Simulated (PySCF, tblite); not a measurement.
# C₈H₃FSSe: diradical character, part 2 of 3

tblite 0.8.0 and PySCF 2.14.0. Atoms count from 0. The steps go on from the part before.

## 8. Diradical character (C8H3FSSe (triplet)): wB97X/def2-SVP, geometry of multiplicity 1

The job: settings as JSON, then the geometry in Å.

```
{"job": {"kind": "bs", "xc": "wB97X", "basis": "def2-SVP", "rks": true, "grid": 1}, "charge": 0, "high_spin_multiplicity": 3}
C      4.072408     0.207211     0.705951
C      2.885748     0.178310     0.446372
C      1.513264     0.165408     0.141728
Se     0.611238     1.703574    -0.496120
C     -0.939117     0.668008    -0.547249
C     -2.295608     0.886351    -0.909437
C     -3.036446    -0.254885    -0.748085
S     -2.120222    -1.599474    -0.163050
C     -0.690606    -0.634013    -0.122092
C      0.651077    -0.900329     0.250378
F      1.033889    -2.092274     0.669893
H      5.121117     0.226886     0.937481
H     -2.707995     1.828801    -1.269211
H     -4.100000    -0.384616    -0.945789
```

Method: wB97X/def2-SVP high-spin, broken-symmetry and restricted single points, gas phase.

The program printed:

```text
high-spin state, multiplicity 3
final grid: 67808 points
cycle   1  E = -3205.2301403638  dE = -4.543e-02  |g| = 1.090e-01  |ddm| = 8.094e-01
cycle   2  E = -3205.2371992424  dE = -7.059e-03  |g| = 8.349e-02  |ddm| = 2.100e-01
cycle   3  E = -3205.2406561901  dE = -3.457e-03  |g| = 3.170e-02  |ddm| = 9.249e-02
cycle   4  E = -3205.2429340047  dE = -2.278e-03  |g| = 2.158e-02  |ddm| = 8.406e-02
cycle   5  E = -3205.2442593451  dE = -1.325e-03  |g| = 8.887e-03  |ddm| = 7.919e-02
cycle   6  E = -3205.2445482905  dE = -2.889e-04  |g| = 4.795e-03  |ddm| = 4.278e-02
cycle   7  E = -3205.2446082912  dE = -6.000e-05  |g| = 2.693e-03  |ddm| = 1.674e-02
cycle   8  E = -3205.2446327503  dE = -2.446e-05  |g| = 1.642e-03  |ddm| = 1.089e-02
cycle   9  E = -3205.2446493137  dE = -1.656e-05  |g| = 1.043e-03  |ddm| = 1.079e-02
cycle  10  E = -3205.2446559255  dE = -6.612e-06  |g| = 8.064e-04  |ddm| = 6.232e-03
cycle  11  E = -3205.2446603936  dE = -4.468e-06  |g| = 5.429e-04  |ddm| = 5.933e-03
cycle  12  E = -3205.2446633601  dE = -2.967e-06  |g| = 3.927e-04  |ddm| = 5.491e-03
cycle  13  E = -3205.2446646362  dE = -1.276e-06  |g| = 2.816e-04  |ddm| = 3.444e-03
cycle  14  E = -3205.2446652841  dE = -6.479e-07  |g| = 2.394e-04  |ddm| = 2.167e-03
cycle  15  E = -3205.2446658535  dE = -5.693e-07  |g| = 1.688e-04  |ddm| = 2.653e-03
cycle  16  E = -3205.2446661603  dE = -3.068e-07  |g| = 1.215e-04  |ddm| = 2.074e-03
cycle  17  E = -3205.2446662789  dE = -1.186e-07  |g| = 8.476e-05  |ddm| = 1.264e-03
cycle  18  E = -3205.2446663348  dE = -5.592e-08  |g| = 4.318e-05  |ddm| = 9.985e-04
cycle  19  E = -3205.2446663500  dE = -1.520e-08  |g| = 2.657e-05  |ddm| = 5.164e-04
cycle  20  E = -3205.2446663527  dE = -2.715e-09  |g| = 1.775e-05  |ddm| = 1.268e-04
converged SCF energy = -3205.2446663527

broken-symmetry state, M_S = 0, start: spins of the second site flipped
final grid: 67808 points
cycle   1  E = -3205.3080736532  dE = -7.367e-02  |g| = 7.398e-02  |ddm| = 5.195e-01
cycle   2  E = -3205.3304895174  dE = -2.242e-02  |g| = 4.561e-02  |ddm| = 2.725e-01
cycle   3  E = -3205.3411195534  dE = -1.063e-02  |g| = 3.574e-02  |ddm| = 2.148e-01
cycle   4  E = -3205.3455099043  dE = -4.390e-03  |g| = 2.131e-02  |ddm| = 1.399e-01
cycle   5  E = -3205.3472862477  dE = -1.776e-03  |g| = 1.765e-02  |ddm| = 7.441e-02
cycle   6  E = -3205.3490133177  dE = -1.727e-03  |g| = 1.171e-02  |ddm| = 9.190e-02
cycle   7  E = -3205.3504039114  dE = -1.391e-03  |g| = 6.216e-03  |ddm| = 1.215e-01
cycle   8  E = -3205.3507241487  dE = -3.202e-04  |g| = 3.598e-03  |ddm| = 5.566e-02
cycle   9  E = -3205.3508334698  dE = -1.093e-04  |g| = 1.998e-03  |ddm| = 3.865e-02
cycle  10  E = -3205.3508525693  dE = -1.910e-05  |g| = 1.181e-03  |ddm| = 1.405e-02
cycle  11  E = -3205.3508592616  dE = -6.692e-06  |g| = 6.302e-04  |ddm| = 8.693e-03
cycle  12  E = -3205.3508609210  dE = -1.659e-06  |g| = 3.627e-04  |ddm| = 3.121e-03
cycle  13  E = -3205.3508613214  dE = -4.003e-07  |g| = 1.983e-04  |ddm| = 1.469e-03
cycle  14  E = -3205.3508614361  dE = -1.148e-07  |g| = 1.168e-04  |ddm| = 9.113e-04
cycle  15  E = -3205.3508614598  dE = -2.366e-08  |g| = 6.407e-05  |ddm| = 3.455e-04
cycle  16  E = -3205.3508614665  dE = -6.726e-09  |g| = 3.391e-05  |ddm| = 1.685e-04
converged SCF energy = -3205.3508614665

<S^2> high spin = 2.0716, broken symmetry = 0.0000
E(HS) - E(BS) = 23307.13 cm-1
J_noodleman = -23307.13 cm-1
J_unprojected = -11653.57 cm-1
J_yamaguchi = -11250.89 cm-1

restricted closed-shell singlet
final grid: 67808 points
cycle   1  E = -3205.3446011286  dE = -1.119e-02  |g| = 1.271e-01  |ddm| = 3.749e-01
cycle   2  E = -3205.3450957364  dE = -4.946e-04  |g| = 1.423e-01  |ddm| = 3.146e-01
cycle   3  E = -3205.3505522976  dE = -5.457e-03  |g| = 2.125e-02  |ddm| = 1.573e-01
cycle   4  E = -3205.3507619008  dE = -2.096e-04  |g| = 1.143e-02  |ddm| = 3.636e-02
cycle   5  E = -3205.3508566804  dE = -9.478e-05  |g| = 3.161e-03  |ddm| = 3.087e-02
cycle   6  E = -3205.3508607019  dE = -4.022e-06  |g| = 9.557e-04  |ddm| = 5.633e-03
cycle   7  E = -3205.3508612903  dE = -5.884e-07  |g| = 5.316e-04  |ddm| = 2.346e-03
cycle   8  E = -3205.3508614438  dE = -1.536e-07  |g| = 1.522e-04  |ddm| = 1.227e-03
cycle   9  E = -3205.3508614663  dE = -2.252e-08  |g| = 7.799e-05  |ddm| = 5.220e-04
cycle  10  E = -3205.3508614703  dE = -3.984e-09  |g| = 2.680e-05  |ddm| = 2.044e-04
converged SCF energy = -3205.3508614703
```

Run time: 86 s. Hardware: 1 thread of AMD EPYC 7R43, shared host; peak memory 0.98 GiB.

The broken-symmetry state collapsed to a closed shell, so its J has no meaning.

Key values:

| quantity | value |
| --- | --- |
| closed shell less high spin | -66.6 kcal/mol |

## 9. Diradical character (C₈H₃FSSe (triplet)): CASSCF and SC-NEVPT2/def2-SVP (2,2), geometry of multiplicity 1

The job, as its differences from that of step 8:

```diff
@@ -1,2 +1,2 @@
-{"job": {"kind": "bs", "xc": "wB97X", "basis": "def2-SVP", "rks": true, "grid": 1}, "charge": 0, "high_spin_multiplicity": 3}
+{"job": {"kind": "cas", "basis": "def2-SVP", "active": "natural", "max": 6, "xc": "B3LYP"}, "charge": 0, "high_spin_multiplicity": 3}
 C      4.072408     0.207211     0.705951
```

Level: CASSCF and SC-NEVPT2/def2-SVP spin states, gas phase.

The program printed:

```text
start orbitals: natural orbitals of the high-spin B3LYP determinant (converged)
active space: 2 electrons in 2 orbitals, 54 closed; orbitals optimised for multiplicities 3 1
macro   0  E = -3200.5343256658  dE =  0.000e+00  |g| = 1.172e+00
macro   1  E = -3200.5926461649  dE = -5.832e-02  |g| = 2.761e-01
macro   2  E = -3200.5983075390  dE = -5.661e-03  |g| = 1.440e-01
macro   3  E = -3200.6001661764  dE = -1.859e-03  |g| = 6.525e-02
macro   4  E = -3200.6014254829  dE = -1.259e-03  |g| = 5.779e-02
macro   5  E = -3200.6020366443  dE = -6.112e-04  |g| = 4.565e-02
macro   6  E = -3200.6022848184  dE = -2.482e-04  |g| = 1.576e-02
macro   7  E = -3200.6024425018  dE = -1.577e-04  |g| = 1.893e-02
macro   8  E = -3200.6026799573  dE = -2.375e-04  |g| = 3.763e-02
macro   9  E = -3200.6030767757  dE = -3.968e-04  |g| = 5.889e-02
macro  10  E = -3200.6034218737  dE = -3.451e-04  |g| = 4.766e-02
macro  11  E = -3200.6037816672  dE = -3.598e-04  |g| = 1.348e-02
macro  12  E = -3200.6038382396  dE = -5.657e-05  |g| = 9.012e-03
macro  13  E = -3200.6038482372  dE = -9.998e-06  |g| = 3.412e-03
macro  14  E = -3200.6038506978  dE = -2.461e-06  |g| = 1.713e-03
macro  15  E = -3200.6038510634  dE = -3.655e-07  |g| = 8.774e-04
macro  16  E = -3200.6038512134  dE = -1.501e-07  |g| = 4.442e-04
macro  17  E = -3200.6038512539  dE = -4.049e-08  |g| = 2.091e-04
CASSCF converged, mean energy = -3200.6038512539
2S+1 = 3  root 0  E(CAS) = -3200.53895403  E(NEVPT2) = -3202.09118976  occupations 1.000 1.000
2S+1 = 1  root 0  E(CAS) = -3200.66874847  E(NEVPT2) = -3202.22423380  occupations 1.928 0.072
2S+1 = 1  root 1  E(CAS) = -3200.37733798  E(NEVPT2) = -3202.04804317  occupations 1.181 0.819
2S+1 = 1  root 2  E(CAS) = -3200.22965446  E(NEVPT2) = -3201.94949283  occupations 1.934 0.066
D(spin-spin) = -0.2251 cm-1, E/D = 0.034
D(spin-orbit) = 0.0000 cm-1, D(total) = -0.2251 cm-1, E/D = 0.034
```

Wall time 68 s (1 thread of AMD EPYC 7R43, shared host); peak memory 0.9 GiB.

In short:

| quantity | value |
| --- | --- |
| low less high spin (NEVPT2) | -83.5 kcal/mol |
| diradical index y0 | 0.07 |
| zero-field D | -0.225 cm⁻¹ |

## 10. Diradical character (C8H3FSSe (+2) (triplet)): CASSCF and SC-NEVPT2/def2-SVP (6,6), other SCF options, geometry of multiplicity 1

The job, as its differences from that of step 9:

```diff
@@ -1,2 +1,2 @@
-{"job": {"kind": "cas", "basis": "def2-SVP", "active": "natural", "max": 6, "xc": "B3LYP"}, "charge": 0, "high_spin_multiplicity": 3}
+{"job": {"kind": "cas", "basis": "def2-SVP", "active": "natural", "max": 6, "scf": {"max_cycle": 97}, "max_cycle": 30}, "charge": 2, "high_spin_multiplicity": 3}
 C      4.072408     0.207211     0.705951
```

With the program's defaults for keys left out, this is: CASSCF and SC-NEVPT2/def2-SVP spin states, gas phase.

The program printed:

```text
start orbitals: natural orbitals of the high-spin HF determinant (converged)
active space: 6 electrons in 6 orbitals, 51 closed; orbitals optimised for multiplicities 3 1
macro   0  E = -3199.9571037736  dE =  0.000e+00  |g| = 9.363e-02
macro   1  E = -3199.9652345081  dE = -8.131e-03  |g| = 5.646e-02
macro   2  E = -3199.9670193551  dE = -1.785e-03  |g| = 4.358e-02
macro   3  E = -3199.9680074559  dE = -9.881e-04  |g| = 2.205e-02
macro   4  E = -3199.9684391402  dE = -4.317e-04  |g| = 1.513e-02
macro   5  E = -3199.9684961210  dE = -5.698e-05  |g| = 7.706e-03
macro   6  E = -3199.9685161160  dE = -1.999e-05  |g| = 3.602e-03
macro   7  E = -3199.9685226712  dE = -6.555e-06  |g| = 3.043e-03
macro   8  E = -3199.9685283330  dE = -5.662e-06  |g| = 2.299e-03
macro   9  E = -3199.9685310288  dE = -2.696e-06  |g| = 1.843e-03
macro  10  E = -3199.9685331436  dE = -2.115e-06  |g| = 1.357e-03
macro  11  E = -3199.9685341160  dE = -9.724e-07  |g| = 1.041e-03
macro  12  E = -3199.9685345481  dE = -4.321e-07  |g| = 6.320e-04
macro  13  E = -3199.9685346637  dE = -1.156e-07  |g| = 3.576e-04
macro  14  E = -3199.9685346996  dE = -3.584e-08  |g| = 2.184e-04
CASSCF converged, mean energy = -3199.9685346996
2S+1 = 3  root 0  E(CAS) = -3199.96293617  E(NEVPT2) = -3201.44971053  occupations 1.928 1.897 1.014 0.993 0.107 0.061
2S+1 = 3  root 1  E(CAS) = -3199.89699744  E(NEVPT2) = -3201.38409888  occupations 1.900 1.653 1.148 0.978 0.241 0.080
2S+1 = 1  root 0  E(CAS) = -3199.97413323  E(NEVPT2) = -3201.45979907  occupations 1.927 1.896 1.474 0.534 0.104 0.064
2S+1 = 1  root 1  E(CAS) = -3199.91445569  E(NEVPT2) = -3201.41346406  occupations 1.905 1.745 1.574 0.559 0.150 0.067
2S+1 = 1  root 2  E(CAS) = -3199.85326679  E(NEVPT2) = -3201.39216431  occupations 1.862 1.712 1.185 1.053 0.121 0.067
D(spin-spin) = 0.0413 cm-1, E/D = 0.257
D(spin-orbit) = 0.0000 cm-1, D(total) = 0.0413 cm-1, E/D = 0.257
```

Wall time 63 s (1 thread of AMD EPYC 7R43, shared host); peak memory 0.9 GiB.

Diagnosis: the input is at fault (wrong charge), so its values are no properties of the molecule.

## 11. Diradical character (C₈H₃FSSe (triplet)): CASSCF and SC-NEVPT2/def2-SVP (6,6), geometry of multiplicity 3

The job: settings as JSON, then the geometry in Å.

```
{"job": {"kind": "cas", "basis": "def2-SVP", "active": "natural", "max": 6}, "charge": 0, "high_spin_multiplicity": 3}
C      4.068051     0.175266     0.718098
C      2.865010     0.183524     0.439185
C      1.539589     0.212202     0.127523
Se     0.627241     1.760363    -0.515654
C     -0.946536     0.682065    -0.552366
C     -2.264911     0.899063    -0.900753
C     -3.047021    -0.254632    -0.744637
S     -2.144242    -1.626455    -0.159930
C     -0.682890    -0.661995    -0.115051
C      0.600068    -0.926385     0.237791
F      1.056123    -2.088474     0.659054
H      5.114076     0.161148     0.962452
H     -2.674261     1.844548    -1.258253
H     -4.111552    -0.361279    -0.946690
```

Level: CASSCF and SC-NEVPT2/def2-SVP spin states, gas phase.

The program printed:

```text
start orbitals: natural orbitals of the high-spin HF determinant (converged)
active space: 6 electrons in 6 orbitals, 52 closed; orbitals optimised for multiplicities 3 1
macro   0  E = -3200.6421405706  dE =  0.000e+00  |g| = 1.438e-01
macro   1  E = -3200.6541765475  dE = -1.204e-02  |g| = 6.523e-02
macro   2  E = -3200.6558930175  dE = -1.716e-03  |g| = 3.414e-02
macro   3  E = -3200.6563510051  dE = -4.580e-04  |g| = 1.359e-02
macro   4  E = -3200.6565742570  dE = -2.233e-04  |g| = 1.226e-02
macro   5  E = -3200.6567904242  dE = -2.162e-04  |g| = 1.742e-02
macro   6  E = -3200.6570205451  dE = -2.301e-04  |g| = 1.711e-02
macro   7  E = -3200.6572287952  dE = -2.083e-04  |g| = 1.253e-02
macro   8  E = -3200.6573305162  dE = -1.017e-04  |g| = 7.564e-03
macro   9  E = -3200.6573546863  dE = -2.417e-05  |g| = 4.005e-03
macro  10  E = -3200.6573604696  dE = -5.783e-06  |g| = 1.828e-03
macro  11  E = -3200.6573612232  dE = -7.536e-07  |g| = 8.427e-04
macro  12  E = -3200.6573613432  dE = -1.200e-07  |g| = 3.155e-04
macro  13  E = -3200.6573613631  dE = -1.990e-08  |g| = 1.324e-04
CASSCF converged, mean energy = -3200.6573613631
2S+1 = 3  root 0  E(CAS) = -3200.62514099  E(NEVPT2) = -3202.12227907  occupations 1.933 1.909 1.024 0.977 0.091 0.066
2S+1 = 3  root 1  E(CAS) = -3200.51912326  E(NEVPT2) = -3202.02960790  occupations 1.904 1.532 1.305 0.743 0.437 0.079
2S+1 = 1  root 0  E(CAS) = -3200.68958174  E(NEVPT2) = -3202.19904652  occupations 1.947 1.927 1.795 0.206 0.072 0.052
2S+1 = 1  root 1  E(CAS) = -3200.51170319  E(NEVPT2) = -3202.02187349  occupations 1.889 1.558 1.166 0.981 0.318 0.087
2S+1 = 1  root 2  E(CAS) = -3200.47433723  E(NEVPT2) = -3202.00828755  occupations 1.814 1.725 1.381 0.815 0.163 0.103
D(spin-spin) = -0.0579 cm-1, E/D = 0.235
D(spin-orbit) = -0.0000 cm-1, D(total) = -0.0579 cm-1, E/D = 0.235
```

Run time: 52 s. Hardware: 1 thread of AMD EPYC 7R43, shared host; peak memory 0.88 GiB.

From this job:

| quantity | value |
| --- | --- |
| J (CASSCF) | -7072 cm⁻¹ |
| J (NEVPT2) | -8424 cm⁻¹ |
| low less high spin (NEVPT2) | -48.2 kcal/mol |
| diradical index y0 | 0.21 |
| zero-field D | -0.058 cm⁻¹ |

## 12. Diradical character (C₈H₃FSSe (triplet)): CASSCF and SC-NEVPT2/def2-SVP (8,8), geometry of multiplicity 3

The job, as its differences from that of step 11:

```diff
@@ -1,2 +1,2 @@
-{"job": {"kind": "cas", "basis": "def2-SVP", "active": "natural", "max": 6}, "charge": 0, "high_spin_multiplicity": 3}
+{"job": {"kind": "cas", "basis": "def2-SVP", "active": "natural", "max": 8}, "charge": 0, "high_spin_multiplicity": 3}
 C      4.068051     0.175266     0.718098
```

Method: CASSCF and SC-NEVPT2/def2-SVP spin states, gas phase.

The program printed:

```text
start orbitals: natural orbitals of the high-spin HF determinant (converged)
active space: 8 electrons in 8 orbitals, 51 closed; orbitals optimised for multiplicities 3 1
macro   0  E = -3200.6807632509  dE =  0.000e+00  |g| = 1.629e-01
macro   1  E = -3200.6978439778  dE = -1.708e-02  |g| = 7.405e-02
macro   2  E = -3200.7000275538  dE = -2.184e-03  |g| = 3.653e-02
macro   3  E = -3200.7004974104  dE = -4.699e-04  |g| = 1.484e-02
macro   4  E = -3200.7007531080  dE = -2.557e-04  |g| = 1.367e-02
macro   5  E = -3200.7010105925  dE = -2.575e-04  |g| = 2.015e-02
macro   6  E = -3200.7012745865  dE = -2.640e-04  |g| = 1.976e-02
macro   7  E = -3200.7015396824  dE = -2.651e-04  |g| = 1.401e-02
macro   8  E = -3200.7016659801  dE = -1.263e-04  |g| = 8.900e-03
macro   9  E = -3200.7016964202  dE = -3.044e-05  |g| = 4.687e-03
macro  10  E = -3200.7017043660  dE = -7.946e-06  |g| = 2.048e-03
macro  11  E = -3200.7017054860  dE = -1.120e-06  |g| = 9.941e-04
macro  12  E = -3200.7017056688  dE = -1.828e-07  |g| = 4.010e-04
macro  13  E = -3200.7017056975  dE = -2.869e-08  |g| = 1.649e-04
CASSCF converged, mean energy = -3200.7017056975
2S+1 = 3  root 0  E(CAS) = -3200.66831373  E(NEVPT2) = -3202.11601279  occupations 1.935 1.934 1.909 1.023 0.979 0.091 0.066 0.063
2S+1 = 3  root 1  E(CAS) = -3200.56243210  occupations 1.932 1.922 1.531 1.298 0.739 0.442 0.068 0.068
2S+1 = 1  root 0  E(CAS) = -3200.73509766  E(NEVPT2) = -3202.19220879  occupations 1.944 1.934 1.928 1.804 0.199 0.072 0.066 0.053
2S+1 = 1  root 1  E(CAS) = -3200.55317567  occupations 1.932 1.907 1.536 1.135 1.005 0.344 0.074 0.068
2S+1 = 1  root 2  E(CAS) = -3200.51477239  occupations 1.919 1.904 1.807 1.391 0.726 0.102 0.081 0.070
D(spin-spin) = -0.0603 cm-1, E/D = 0.253
D(spin-orbit) = -0.0000 cm-1, D(total) = -0.0603 cm-1, E/D = 0.253
```

Wall time 24 s (1 thread of AMD EPYC 7R43, shared host); peak memory 0.74 GiB.

From this job:

| quantity | value |
| --- | --- |
| J (CASSCF) | -7329 cm⁻¹ |
| J (NEVPT2) | -8362 cm⁻¹ |
| low less high spin (NEVPT2) | -47.8 kcal/mol |
| diradical index y0 | 0.20 |
| zero-field D | -0.060 cm⁻¹ |

(Part 2 of 3 ends here.)
